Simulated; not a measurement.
# TiSb: the cost of one run

Computed with an electronic-structure code (DFT PBEsol, scalar-relativistic, plane waves, PAW, unless a step's input says otherwise).

1 further run of the same task is left out (set aside as unsound or not needed).

### 1 The structure to begin with

The structure is hexagonal, space group P6_3/mmc (No. 194). Conventional cell: a = 3.128 Å, b = 3.128 Å, c = 5.391 Å, α = 90.00°, β = 90.00°, γ = 120.00°. Hf (site symmetry -6m2) is surrounded by 6 N at 2.25 Å. N (site symmetry -3m) has 6 Hf at 2.25 Å as nearest neighbours.

As a file:

```xyz
4
Lattice="3.1277 0.0000 0.0000 -1.5639 2.7087 0.0000 0.0000 0.0000 5.3909" Properties=species:S:1:pos:R:3 pbc="T T T"
Hf    1.5639    0.9029    4.0432
Hf    0.0000    1.8058    1.3477
N     0.0000    0.0000    0.0000
N     0.0000    0.0000    2.6955
```

It goes back to an entry of the Materials Project, which need not be the stable form.

It is the result of an earlier relaxation at this level (volume 11.42 Å³/atom; gap on the mesh: none (metal)).

### 2 Swap Hf → Ti, N → Sb

The start of TiSb: fractional positions of relaxed HfN, cell scaled by 1.141, a guess from tabulated radii.

### 3 Probe: one point at the start (TiSb)

The input, input.yaml:

```yaml
crystal:
  lattice:
    - [3.5682319458, 0.0, 0.0]
    - [-1.7841159729, 3.0901795116, 0.0]
    - [0.0, 0.0, 6.1502269641]
  atoms:
    - { symbol: Ti, position: [0.6666666667, 0.3333333333, 0.75] }
    - { symbol: Ti, position: [0.3333333333, 0.6666666667, 0.25] }
    - { symbol: Sb, position: [0.0, 0.0, 0.0] }
    - { symbol: Sb, position: [0.0, 0.0, 0.5] }
basis:
  ecutwfc: 420
kpoints:
  mp_grid: { grid: [6, 6, 4] }
hamiltonian:
  xc: pbesol
scf:
  occupations: { method: gaussian, width: 0.1 }
output:
  forces: true
  stress: true
  eigenvalues: true
```

Launch:

```
$ dft run input.yaml --threads 1 --pin off --max-ram 2560MiB --backend cpu --events-out ev --progress --plain --runs-dir out
```

What time and memory should one allow on 1 thread of Intel Xeon Platinum 8175M at 2.50GHz (Skylake/Cascade Lake), shared host?

About 3.3 s, with a peak of 0.42 GiB.
